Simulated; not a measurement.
A first try at a polarisability from point charges of CH3BFN, SMILES C=NBF, using the program through its Python package.

`ch3bfn_field.py`:
```python
"""Response of CH3BFN to a pair of distant point charges."""

import dft as az
import numpy as np

ch3bfn = (
    az.Crystal.molecule()
    .atom("C", (-0.6755, 0.9518, 0.0604))
    .atom("N", (0.1867, 0.3309, 0.6609))
    .atom("B", (0.7437, -0.9459, 0.0981))
    .atom("F", (0.3979, -1.4792, -1.1538))
    .atom("H", (-1.125, 0.6601, -0.9238))
    .atom("H", (-1.1087, 1.9257, 0.4879))
    .atom("H", (-0.6755, 0.9518, 0.0604))
)

model = (
    ch3bfn.calculation()
    .basis(gaussian="def2-SVPD")  # the orbital basis, by name
    .functional("HF")
    .forces()  # minus the gradient of the free energy
)
# charges +q and -q at -R and +R make a nearly even field 2 k q / R^2 at the centre
centre = np.mean([site.position_ang for site in ch3bfn.cartesian_sites], axis=0)
field = 2 * 14.399645 * 2.0 / 25.0 ** 2


def dipole(axis, sign):
    arm = 25.0 * np.eye(3)[axis]
    pair = [{"charge": sign * 2.0, "position_ang": (centre - arm).tolist()}, {"charge": -sign * 2.0, "position_ang": (centre + arm).tolist()}]
    deck = model.input().set(az.key.basis.gaussian.point_charges, pair)
    return np.array(az.Session.from_dict(deck).plan().execute().report["charge_distribution"]["dipole_moment_e_ang"])


print(f"field {field:.4f} V/A")
alpha = np.array([(dipole(axis, 1) - dipole(axis, -1)) / (2 * field) * 14.399645 for axis in range(3)])
print("polarisability tensor (A^3)")
print(np.array2string(alpha, precision=3, suppress_small=True))
print(f"mean {np.trace(alpha) / 3:.3f} A^3 = {np.trace(alpha) / 3 / 0.14818471:.2f} bohr^3")
```

Output of `python ch3bfn_field.py`:
```text
field 0.0922 V/A
Traceback (most recent call last):
  File "ch3bfn_field.py", line 36, in <module>
    alpha = np.array([(dipole(axis, 1) - dipole(axis, -1)) / (2 * field) * 14.399645 for axis in range(3)])
                       ~~~~~~^^^^^^^^^
  File "ch3bfn_field.py", line 32, in dipole
    return np.array(az.Session.from_dict(deck).plan().execute().report["charge_distribution"]["dipole_moment_e_ang"])
                    ~~~~~~~~~~~~~~~~~~~~^^^^^^
dft.GaussianBasisError: two nuclei lie on one point
```

What is wrong, and how is it mended?

The change:

```diff
--- before
+++ after
@@ -13,3 +13,3 @@
     .atom("H", (-1.1087, 1.9257, 0.4879))
-    .atom("H", (-0.6755, 0.9518, 0.0604))
+    .atom("H", (1.6421, -1.5115, 0.7245))
 )
```

With that change:

```console
$ python ch3bfn_field.py
field 0.0922 V/A
polarisability tensor (A^3)
[[ 4.846 -1.302  0.617]
 [-1.308  5.296  0.057]
 [ 0.617  0.052  4.444]]
mean 4.862 A^3 = 32.81 bohr^3
```

The geometry is a force-field or estimated start, not a minimum of this method, and the basis set is short of its limit. The field of two point charges is only nearly even. The whole script took 7.8 s on 1 thread of INTEL(R) XEON(R) PLATINUM 8581C CPU @ 2.10GHz (Emerald Rapids), with other jobs on the host, peak memory 0.26 GiB.
